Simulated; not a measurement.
**MgCd5O6: properties of a relaxed candidate**

This session takes a relaxed cell of MgCd5O6 and sets out to compute bands, density of states and charges, tighten the relaxation and compute its phonons.

Program: an electronic-structure code. Level of theory: DFT PBE, scalar-relativistic, plane waves, PAW. These are calculated values, not measurements.

## 1. The structure to begin with

It takes space group P-3m1 (No. 164, trigonal). Conventional cell: a = 3.303 Å, b = 3.303 Å, c = 16.389 Å, α = 90.00°, β = 90.00°, γ = 120.00°. Mg (site symmetry -3m) is surrounded by 6 O at 2.22 Å. Cd (site symmetry 3m) is surrounded by 6 O at 2.37 to 2.39 Å. Cd (site symmetry 3m) is surrounded by 6 O at 2.37 Å. Cd (site symmetry -3m) has 6 O at 2.37 Å as nearest neighbours. O (site symmetry 3m) is surrounded by 3 Mg at 2.22 Å and 3 Cd at 2.39 Å. O (site symmetry 3m) has 6 Cd at 2.37 Å as nearest neighbours.

Coordinates:

```
Mg Cd O
1.0
     3.30297    0.00000    0.00000
    -1.65149    2.86046    0.00000
     0.00000    0.00000   16.38925
Mg Cd O
1 5 6
Direct
  0.00000 0.00000 0.50000
  0.66667 0.33333 0.65744
  0.33333 0.66667 0.34256
  0.66667 0.33333 0.17126
  0.00000 0.00000 0.00000
  0.33333 0.66667 0.82874
  0.33333 0.66667 0.56919
  0.66667 0.33333 0.43081
  0.00000 0.00000 0.25708
  0.33333 0.66667 0.08568
  0.66667 0.33333 0.91432
  0.00000 0.00000 0.74292
```

It is the end of an earlier relaxation with the same method, from a generated guess; it is a trial structure. At a tolerance of 0.05 Å it has space group P-3m1 (No. 164); it has 12.90 Å³/atom, an uncorrected energy of -1.26 eV/atom over the elements.

## 2. Bands, states and charges

input.yaml

```yaml
crystal:
  lattice:
    - [3.3029700467, 0.0, 0.0]
    - [-1.6514850234, 2.8604559684, 0.0]
    - [0.0, 0.0, 16.3892464926]
  atoms:
    - { symbol: Mg, position: [0.0, 0.0, 0.5] }
    - { symbol: Cd, position: [0.6666666667, 0.3333333333, 0.6574448978] }
    - { symbol: Cd, position: [0.3333333333, 0.6666666667, 0.3425551022] }
    - { symbol: Cd, position: [0.6666666667, 0.3333333333, 0.1712634961] }
    - { symbol: Cd, position: [0.0, 0.0, 0.0] }
    - { symbol: Cd, position: [0.3333333333, 0.6666666667, 0.8287365039] }
    - { symbol: O, position: [0.3333333333, 0.6666666667, 0.5691901789] }
    - { symbol: O, position: [0.6666666667, 0.3333333333, 0.4308098211] }
    - { symbol: O, position: [0.0, 0.0, 0.2570789537] }
    - { symbol: O, position: [0.3333333333, 0.6666666667, 0.0856766103] }
    - { symbol: O, position: [0.6666666667, 0.3333333333, 0.9143233897] }
    - { symbol: O, position: [0.0, 0.0, 0.7429210463] }
basis:
  ecutwfc: 420
kpoints:
  mp_grid: { grid: [12, 12, 4] }
  band_path:
    path:
      - [[0.0, 0.0, 0.0], [0.5, 0.0, 0.0], [0.33333333, 0.33333333, 0.0], [0.0, 0.0, 0.0], [0.0, 0.0, 0.5], [0.5, 0.0, 0.5], [0.33333333, 0.33333333, 0.5], [0.0, 0.0, 0.5]]
      - [[0.5, 0.0, 0.5], [0.5, 0.0, 0.0]]
      - [[0.33333333, 0.33333333, 0.5], [0.33333333, 0.33333333, 0.0]]
    npoints: 10
hamiltonian:
  xc: pbe
scf:
  occupations: { method: gaussian, width: 0.1 }
  n_extra_bands: 30
output:
  forces: true
  stress: true
  eigenvalues: true
  populations: true
  dos: { projected: true, de: 0.02, nscf_kmesh: { grid: [15, 15, 5] } }
  bader: false
  write_density: true
  write_potential: true
  elf: true
  volumetric_format: npy
```

The run is started by

```bash
> dft run input.yaml --threads 1 --pin off --max-ram 2560MiB --backend cpu --events-out ev --progress --plain --runs-dir out
```

The program printed:

```text
Warning: RAYON_NUM_THREADS=1 ignored (pool sized by the plan → 1); use --threads N
scf.n_extra_bands = 30 over 73 filled bands (N_el = 146.0): the run solves 103 bands
Engine: dft, x86_64-unknown-linux-gnu
Pseudopotentials: kind: paw
Pseudopotential: Mg, paw, valence charge 10, recommended cutoff 420 eV (normal), Mg.paw
Pseudopotential: Cd, paw, valence charge 20, recommended cutoff 420 eV (normal), Cd.paw
Pseudopotential: O, paw, valence charge 6, recommended cutoff 420 eV (normal), O.paw
Functional definition: PBE
  parameter kappa = 0.804
  parameter beta = 0.06672455060314922
  exchange = pbe_x(kappa = kappa, mu = beta*pi^2/3)
  correlation = pbe_c(beta = beta)
Crystal: 12 atoms, lattice volume = 154.846 Å³
Basis set: ecut = 420 eV, 3043 PW (Γ), exchange–correlation on 48×48×240 points (8 copies of the dense FFT grid, shifted against one another)
Bands: 103, of which v1, the nominal top of the filled ones, is band 73 counted from 1 (72 counted from 0)
Symmetry: 12 space group operations
Space group: P-3m1 (ITA 164), of the structure as read, at distance tolerance 5.4e-5 Å
k-points: 69 of 576
Non-local potential: Mg, projectors of the file, l = 0: 3, l = 1: 2, l = 2: 1
Non-local potential: Cd, projectors of the file, l = 0: 3, l = 1: 2, l = 2: 2, l = 3: 1
Non-local potential: O, projectors of the file, l = 0: 2, l = 1: 2, l = 2: 1
PAW form: soft (Blöchl's): semilocal exchange-correlation on the pseudo side does not see the compensation charge
PAW one-centre angular grid: Mg, 110 points (default); XC on 64 Gauss nodes
PAW one-centre angular grid: Cd, 590 points (default); XC on 64 Gauss nodes
PAW one-centre angular grid: O, 110 points (default); XC on 64 Gauss nodes
Initial density: superposition of atomic densities (neutral atoms: chi_scale 0, normalization atom), corrected by the library's trained network
Initial wavefunctions: pseudopotential atomic-orbital guess
Functional: x = pbe(κ = 0.804, μ = 0.2195149727645171), c = pbe(β = 0.06672455060314922)
SCF iter   1: F=—  HF=-46600.982097 eV  |F-HF|=—  |Δ(HF+E_count)|=         —  Δρ=1.53e-3  dr2=1.67e-2  ethr=1.77e-3  ⟨swp⟩=5.0  Hψ=24460  notcnv=0  defer=835
preconditioner: auto → Resta (q_TF=auto, 2.702 Å⁻¹)  ε∞=4.0  [insulator: Δε(μ)=0.151 eV  Ē_g=16.980 eV  σ=0.100 eV  W_gap=0.67  n_scr=68 (ndim 8)  ℏωp=29.5 eV  f_vac=0.000  D(μ)=0.22/eV (n_scr^D=2)  ε∞_Penn≈4.0]
SCF iter   2: F=—  HF=-46600.983215 eV  |F-HF|=—  |Δ(HF+E_count)|=   1.12e-3  Δρ=8.83e-4  dr2=7.91e-3  ethr=1.15e-5  ⟨swp⟩=2.1  Hψ=10868  notcnv=0  defer=992
SCF iter   3: F=—  HF=-46600.982280 eV  |F-HF|=—  |Δ(HF+E_count)|=   9.35e-4  Δρ=3.38e-4  dr2=7.23e-4  ethr=5.42e-6  ⟨swp⟩=1.9  Hψ=5801  notcnv=0  defer=992
SCF iter   4: F=—  HF=-46600.982146 eV  |F-HF|=—  |Δ(HF+E_count)|=   1.34e-4  Δρ=1.34e-4  dr2=4.65e-5  ethr=4.95e-7  ⟨swp⟩=2.0  Hψ=8122  notcnv=0  defer=992
SCF iter   5: F=—  HF=-46600.982058 eV  |F-HF|=—  |Δ(HF+E_count)|=   8.78e-5  Δρ=4.88e-5  dr2=3.43e-6  ethr=3.18e-8  ⟨swp⟩=2.0  Hψ=8460  notcnv=0  defer=992
SCF iter   6: F=—  HF=-46600.982058 eV  |F-HF|=—  |Δ(HF+E_count)|=   5.18e-7  Δρ=1.05e-5  dr2=2.59e-7  ethr=2.35e-9  ⟨swp⟩=2.0  Hψ=10049  notcnv=0  defer=992
SCF iter   7: F=-46600.982058 eV  HF=-46600.982058 eV  |F-HF|=6.02e-9  |Δ(HF+E_count)|=   1.08e-8  Δρ=2.96e-6  dr2=1.27e-8  ethr=6.85e-11  ⟨swp⟩=15.4  Hψ=53072  notcnv=0
SCF 1 converged in 7 iterations: F = -46600.982058 eV  dr2 = 1.27e-8
NSCF: frozen V_eff on 93 k-points
NSCF: frozen V_eff on 119 k-points
SCF converged after 7 iterations
Free energy (F): -46600.982058 eV
Harris-Foulkes:  -46600.982058 eV  (|F-HF|=6.02e-9)
Internal energy: -46600.981092 eV  (E = F + TS)
E sigma→0 (E₀):  -46600.981575 eV
Entropy (-TS):   -0.000966 eV (-0.080 meV/atom)
Fermi energy:    11.514897 eV
--- Per-component energies (eV) ---
  E_band       = -2166.409161
  E_kinetic    = 3647.770715
  E_local      = -17874.218435  (includes V_loc(G=0)·N_el)
  E_nonlocal   = 561.470664
  E_hartree    = 8082.485722
  E_xc         = -1354.233438
  E_vxc        = -1709.173982  (∫ρ·V_xc dr)
  E_paw        = -21665.445619  (= ΣΔE_a)
  E_vpaw       = -2957.240510  (= ΣTr[D̂ρ^β])
  E_aug_tail   = 0.014345  (compensation charges beyond the density's cutoff)
  E_ewald      = -17998.825046
  E_smearing   = -0.000966  (= −TS)
  E_closure    = -0.000000  (closes the sum)
  Σ components = -46600.982058   (vs F -46600.982058, Δ=0.00e0)
--- Forces (eV/Å), atoms counted from 1 ---
  atom   1  Mg    -0.00000000    -0.00000000     0.00000000
  atom   2  Cd     0.00000000    -0.00000000    -0.00467085
  atom   3  Cd    -0.00000000     0.00000000     0.00467085
  atom   4  Cd    -0.00000000     0.00000000     0.00130057
  atom   5  Cd     0.00000000     0.00000000     0.00000000
  atom   6  Cd     0.00000000    -0.00000000    -0.00130057
  atom   7  O     -0.00000000     0.00000000    -0.00176018
  atom   8  O      0.00000000    -0.00000000     0.00176018
  atom   9  O     -0.00000000     0.00000000     0.00084958
  atom  10  O      0.00000000    -0.00000000     0.00038305
  atom  11  O     -0.00000000     0.00000000    -0.00038305
  atom  12  O      0.00000000    -0.00000000    -0.00084958
  max |Σ_I F_I| component: 6.36e-18 eV/Å
--- Stress (GPa, compression-positive) ---
        0.017529       0.000000      -0.000000
        0.000000       0.017529       0.000000
       -0.000000       0.000000       0.021237
  P = ⅓ Tr σ = 0.0188 GPa (0.188 kbar)
--- Band table (eV; the first three rows and the last of 69) ---
  k-point 0: bands = ["-88.9774", "-88.9774", "-88.9536", "-88.9535", "-88.9510", "-62.0361", "-50.0742", "-50.0742", "-50.0742", "-50.0742", "-50.0595", "-50.0595", "-50.0520", "-50.0520", "-50.0519", "-50.0519", "-50.0492", "-50.0492", "-50.0367", "-50.0332", "-50.0276", "-28.8309", "-28.7650", "-28.7650", "-5.7090", "-5.5428", "-5.5028", "-5.2073", "-5.1360", "-4.7573", "3.9765", "4.2164", "4.3193", "4.3193", "4.3957", "4.4339", "4.4339", "4.5893", "4.5893", "4.6270", "4.7043", "4.7354", "4.7354", "4.7895", "4.7895", "5.0231", "5.0231", "5.0479", "5.0479", "5.0769", "5.0769", "5.1702", "5.1702", "5.2499", "5.2499", "7.4721", "7.6528", "7.7110", "8.6710", "8.8222", "10.2583", "10.2583", "10.2597", "10.3236", "10.3236", "10.7167", "10.7167", "10.8285", "10.8285", "11.2127", "11.2127", "11.3511", "11.3811", "11.3811", "13.0786", "13.4362", "15.2221", "15.4726", "16.3201", "18.7641", "19.9455", "21.1085", "23.4688", "23.5463", "23.7454", "23.7454", "24.3327", "24.3327", "24.6953", "24.6953", "25.9892", "25.9892", "26.3776", "26.9763", "26.9763", "27.0752", "27.8147", "27.8147", "27.9955", "28.0621", "28.8842", "28.9581", "29.4223"]
  k-point 1: bands = ["-88.9774", "-88.9774", "-88.9536", "-88.9535", "-88.9510", "-62.0361", "-50.0743", "-50.0743", "-50.0743", "-50.0743", "-50.0595", "-50.0595", "-50.0520", "-50.0520", "-50.0519", "-50.0519", "-50.0492", "-50.0492", "-50.0367", "-50.0332", "-50.0276", "-28.8309", "-28.7650", "-28.7650", "-5.7003", "-5.5932", "-5.4373", "-5.2606", "-5.1048", "-4.7590", "3.9859", "4.1868", "4.3198", "4.3198", "4.4272", "4.4325", "4.4325", "4.5911", "4.5911", "4.6108", "4.7092", "4.7345", "4.7345", "4.7895", "4.7895", "5.0210", "5.0210", "5.0495", "5.0495", "5.0777", "5.0777", "5.1696", "5.1696", "5.2500", "5.2500", "7.4798", "7.5753", "7.8427", "8.3822", "9.1662", "10.0333", "10.2263", "10.2263", "10.3875", "10.3875", "10.6254", "10.6254", "10.9081", "10.9081", "11.1823", "11.1823", "11.3901", "11.3901", "11.5855", "12.6835", "13.8259", "14.8898", "15.7466", "16.2553", "18.7734", "19.8797", "21.2964", "22.7796", "23.7891", "23.7891", "24.1673", "24.1673", "24.2891", "24.8935", "24.8935", "25.8746", "25.8746", "26.0088", "26.9420", "26.9420", "27.2768", "27.8542", "27.9737", "27.9737", "28.2784", "28.6100", "29.0365", "29.2476"]
  k-point 2: bands = ["-88.9774", "-88.9774", "-88.9536", "-88.9535", "-88.9510", "-62.0361", "-50.0743", "-50.0743", "-50.0743", "-50.0743", "-50.0595", "-50.0595", "-50.0520", "-50.0520", "-50.0519", "-50.0519", "-50.0492", "-50.0492", "-50.0367", "-50.0332", "-50.0276", "-28.8309", "-28.7650", "-28.7650", "-5.6869", "-5.6259", "-5.3570", "-5.3388", "-5.0858", "-4.7607", "3.9972", "4.1599", "4.3202", "4.3202", "4.4311", "4.4311", "4.4579", "4.5918", "4.5930", "4.5930", "4.7131", "4.7336", "4.7336", "4.7895", "4.7895", "5.0191", "5.0191", "5.0508", "5.0508", "5.0786", "5.0786", "5.1690", "5.1690", "5.2502", "5.2502", "7.4960", "7.5292", "8.0079", "8.1498", "9.5975", "9.6171", "10.2087", "10.2087", "10.4881", "10.4881", "10.5104", "10.5104", "10.9697", "10.9697", "11.1451", "11.1451", "11.3978", "11.3978", "11.9123", "12.3068", "14.2042", "14.5422", "15.9816", "16.1205", "18.7831", "19.8222", "21.5508", "22.3702", "23.8735", "23.8735", "24.0099", "24.0099", "24.8235", "25.0737", "25.0737", "25.5585", "25.7313", "25.7313", "26.9179", "26.9179", "27.4311", "27.7783", "28.1487", "28.1487", "28.4226", "28.5437", "28.7948", "29.1128"]
  k-point 68: bands = ["-88.9766", "-88.9766", "-88.9527", "-88.9527", "-88.9502", "-62.0347", "-50.0839", "-50.0839", "-50.0839", "-50.0839", "-50.0623", "-50.0623", "-50.0617", "-50.0615", "-50.0590", "-50.0590", "-50.0568", "-50.0568", "-50.0317", "-50.0317", "-50.0293", "-28.8270", "-28.7786", "-28.7786", "-5.0104", "-5.0104", "-5.0060", "-5.0060", "-4.6975", "-4.6975", "4.3724", "4.3724", "4.3742", "4.4722", "4.4722", "4.5460", "4.5793", "4.5910", "4.5910", "4.6003", "4.7119", "4.7119", "4.7221", "4.7603", "4.9619", "4.9619", "5.1778", "5.1778", "5.3117", "5.3142", "5.3142", "5.3837", "5.3991", "5.3991", "5.4033", "8.0026", "8.0026", "8.2530", "8.2530", "8.2863", "8.3724", "8.8254", "8.8254", "8.9789", "8.9789", "9.0382", "9.2605", "10.4929", "10.4929", "10.5514", "10.5514", "10.5786", "10.6433", "17.5545", "17.5545", "17.6618", "17.6694", "17.6694", "18.5386", "18.6892", "18.7732", "18.7732", "19.1732", "19.1732", "19.9931", "20.2409", "20.2849", "20.2849", "21.4234", "21.7026", "21.7026", "23.4409", "23.4409", "23.4739", "24.4792", "24.4792", "25.0409", "28.0475", "28.0475", "28.4788", "28.9160", "28.9239", "28.9239"]
--- Löwdin populations: 12 sites ---
  site symbol       q [e]
     0     Mg      8.4902
     1     Cd     18.6561
     2     Cd     18.6561
     3     Cd     18.6501
     4     Cd     18.6497
     5     Cd     18.6501
     6      O      7.2511
     7      O      7.2511
     8      O      7.1713
     9      O      7.1714
    10      O      7.1714
    11      O      7.1713
  spilling = 0.007261 (of n_electrons = 146.000000)
```

Wall time 3 min (1 thread of Intel Xeon Platinum 8488C (Sapphire Rapids), shared host); peak memory 1.4 GiB.

Site by site:

```
atom  Löwdin electrons
 Mg1              8.49
 Cd2             18.66
 Cd3             18.66
 Cd4             18.65
 Cd5             18.65
 Cd6             18.65
  O7              7.25
  O8              7.25
  O9              7.17
 O10              7.17
 O11              7.17
 O12              7.17
```

The Löwdin counts miss 1.06 of the 146 electrons, which the atomic orbitals do not span, so they are no charges.

From bands.tsv, the levels nearest the Fermi level at the path's corners, in eV from the Fermi level:

```
point  band 70  band 71  band 72  band 73  band 74  band 75  band 76  band 77
    Γ    -0.30    -0.30    -0.16    -0.13    -0.13     1.56     1.92     3.71
    M    -0.83    -0.59    -0.17    -0.14     3.93     4.42     4.65     5.05
    K    -1.10    -0.85    -0.85    -0.75     6.03     6.03     6.14     6.17
    Γ    -0.30    -0.30    -0.16    -0.13    -0.13     1.56     1.92     3.71
    A    -0.37    -0.37    -0.12    -0.12     0.40     0.79     2.69     3.03
    L    -0.50    -0.44    -0.34    -0.21     4.01     4.43     4.62     4.93
    H    -0.96    -0.96    -0.94    -0.87     6.04     6.04     6.15     6.15
    A    -0.37    -0.37    -0.12    -0.12     0.40     0.79     2.69     3.03
    L    -0.50    -0.44    -0.34    -0.21     4.01     4.43     4.62     4.93
    M    -0.83    -0.59    -0.17    -0.14     3.93     4.42     4.65     5.05
    H    -0.96    -0.96    -0.94    -0.87     6.04     6.04     6.15     6.15
    K    -1.10    -0.85    -0.85    -0.75     6.03     6.03     6.14     6.17
```

Counts of states by energy window (eV from the Fermi level), total and by projection:

| from | to | total | Cd 5s | Cd 4d | O 2p |
| --- | --- | --- | --- | --- | --- |
| -7 | -6 | 35.81 | 0.07 | 33.99 | 1.50 |
| -6 | -5 | 0.44 | 0.00 | 0.41 | 0.01 |
| -5 | -4 | 0.42 | 0.05 | 0.05 | 0.29 |
| -4 | -3 | 10.42 | 1.90 | 1.35 | 6.56 |
| -3 | -2 | 5.92 | 0.21 | 0.36 | 4.92 |
| -2 | -1 | 11.05 | 0.14 | 0.68 | 9.81 |
| -1 | 0 | 8.20 | 0.03 | 0.80 | 7.18 |
| 0 | 1 | 0.09 | 0.04 | 0.00 | 0.03 |
| 1 | 2 | 0.31 | 0.13 | 0.00 | 0.12 |
| 2 | 3 | 0.70 | 0.31 | 0.01 | 0.27 |
| 3 | 4 | 1.50 | 0.74 | 0.01 | 0.50 |
| 4 | 5 | 3.83 | 2.16 | 0.01 | 0.84 |
| 5 | 6 | 3.62 | 1.92 | 0.01 | 0.70 |

Below -7 eV lie 74 or so more states.

Density in a lattice plane of the grid's cell (edges 3.30 and 16.39 Å, at 0.000 of the third edge), which holds Mg and Cd and O.

Values in e/Å³, 12 rows by 6 columns:
```
 0.12  0.12  0.23  0.38  0.23  0.12
 0.08  0.11  0.33  0.67  0.33  0.11
 7.12  2.26  0.24  0.10  0.24  2.26
 0.15  0.15  0.32  0.63  0.32  0.15
 0.05  0.09  0.23  0.37  0.23  0.09
31.42  3.36  0.10  0.10  0.10  3.36
 0.05  0.09  0.23  0.37  0.23  0.09
 0.15  0.15  0.32  0.63  0.32  0.15
 7.12  2.26  0.24  0.10  0.24  2.26
 0.08  0.11  0.33  0.67  0.33  0.11
 0.12  0.12  0.23  0.38  0.23  0.12
26.59  7.67  0.38  0.10  0.38  7.67
```
Columns run along the first of these edges and rows up along the second, over one cell in 6 and 12 even steps from the bottom left corner. Atoms in the plane (fractional): Mg at (0.00, 0.50), Cd at (0.00, 0.00), O at (0.00, 0.26), O at (0.00, 0.74).

ELF in the same plane.

Ten even steps from '0' (0.03) to '9' (0.92):
```
321312
002420
001110
630103
383038
860106
001210
001210
004640
130003
004640
001210
001210
860106
383038
630103
001110
002420
321312
951015
```
Columns run along the first of these edges and rows up along the second, over one cell in 6 and 20 even steps from the bottom left corner. Atoms in the plane (fractional): Mg at (0.00, 0.50), Cd at (0.00, 0.00), O at (0.00, 0.26), O at (0.00, 0.74).

Both are smooth fields of the valence electrons: close to the nuclei they are not physical.

The highest ELF values outside the cores: 0.84 in the shell around O, 0.7 Å from O.

## 3. Changing settings: mp_grid.shift [0.5, 0.5, 0.5], preconditioner kerker

Edit input.yaml of step 2 so:

```diff
@@ -21,9 +21,3 @@
 kpoints:
-  mp_grid: { grid: [12, 12, 4] }
-  band_path:
-    path:
-      - [[0.0, 0.0, 0.0], [0.5, 0.0, 0.0], [0.33333333, 0.33333333, 0.0], [0.0, 0.0, 0.0], [0.0, 0.0, 0.5], [0.5, 0.0, 0.5], [0.33333333, 0.33333333, 0.5], [0.0, 0.0, 0.5]]
-      - [[0.5, 0.0, 0.5], [0.5, 0.0, 0.0]]
-      - [[0.33333333, 0.33333333, 0.5], [0.33333333, 0.33333333, 0.0]]
-    npoints: 10
+  mp_grid: { grid: [12, 12, 4], shift: [0.5, 0.5, 0.5] }
 hamiltonian:
@@ -32,13 +26,6 @@
   occupations: { method: gaussian, width: 0.1 }
-  n_extra_bands: 30
+  mixing: { preconditioner: kerker }
 output:
   forces: true
+  eigenvalues: true
   stress: true
-  eigenvalues: true
-  populations: true
-  dos: { projected: true, de: 0.02, nscf_kmesh: { grid: [15, 15, 5] } }
-  bader: false
-  write_density: true
-  write_potential: true
-  elf: true
-  volumetric_format: npy
```

The run is started by

```bash
> dft run input.yaml --threads 1 --pin off --max-ram 2560MiB --backend cpu --events-out ev --progress --plain --runs-dir out
```

The program printed (excerpt; [...] marks lines left out):

```text
Warning: crystal.symmetry: narrowed to the stabiliser of the k-point mesh — unitary ops 12 → 4; excluded 8 operations that carry a point of the 12×12×4 mesh (shift [0.5, 0.5, 0.5]) off the mesh (the run samples exactly the mesh kpoints.mp_grid names, as under crystal.symmetry.detect: [...]
Warning: RAYON_NUM_THREADS=1 ignored (pool sized by the plan → 1); use --threads N
[...]
Pseudopotentials: kind: paw
Pseudopotential: Mg, paw, valence charge 10, recommended cutoff 420 eV (normal), Mg.paw
Pseudopotential: Cd, paw, valence charge 20, recommended cutoff 420 eV (normal), Cd.paw
[...]
  atom   2  Cd     0.00001021    -0.00000589    -0.00313490
  atom   3  Cd    -0.00001021     0.00000589     0.00313490
  atom   4  Cd    -0.00000153     0.00000088    -0.00038650
  atom   5  Cd     0.00000000     0.00000000     0.00000000
  atom   6  Cd     0.00000153    -0.00000088     0.00038650
  atom   7  O     -0.00001883     0.00001087    -0.00231337
  atom   8  O      0.00001883    -0.00001087     0.00231337
[...]
--- Stress (GPa, compression-positive) ---
        0.012797      -0.000422       0.000752
       -0.000422       0.012309      -0.000434
        0.000752      -0.000434       0.013375
  P = ⅓ Tr σ = 0.0128 GPa (0.128 kbar)
--- Band table (eV; the first three rows and the last of 156) ---
[...]
```

It took 1.9 min on 1 thread of Intel Xeon Platinum 8488C (Sapphire Rapids), shared host; peak memory 1.4 GiB.

```
    run     ending  energy change  pressure (GPa)  gap (eV)  force (eV/Å)  cycles     time
 step 2  converged              0             0.0      0.00          0.00       7    3 min
variant  converged   0.0 meV/atom             0.0      0.23          0.00      12  1.9 min
```

Changing the k-point mesh and mixing moves the energy by 0.0 meV/atom, and a gap of 0.23 eV opens on the mesh. Sampling errors of the energy have no fixed sign. A gap read on a mesh depends on which points the mesh holds, and a coarse mesh shifts the density too.

(Part 1 of 3 ends here.)
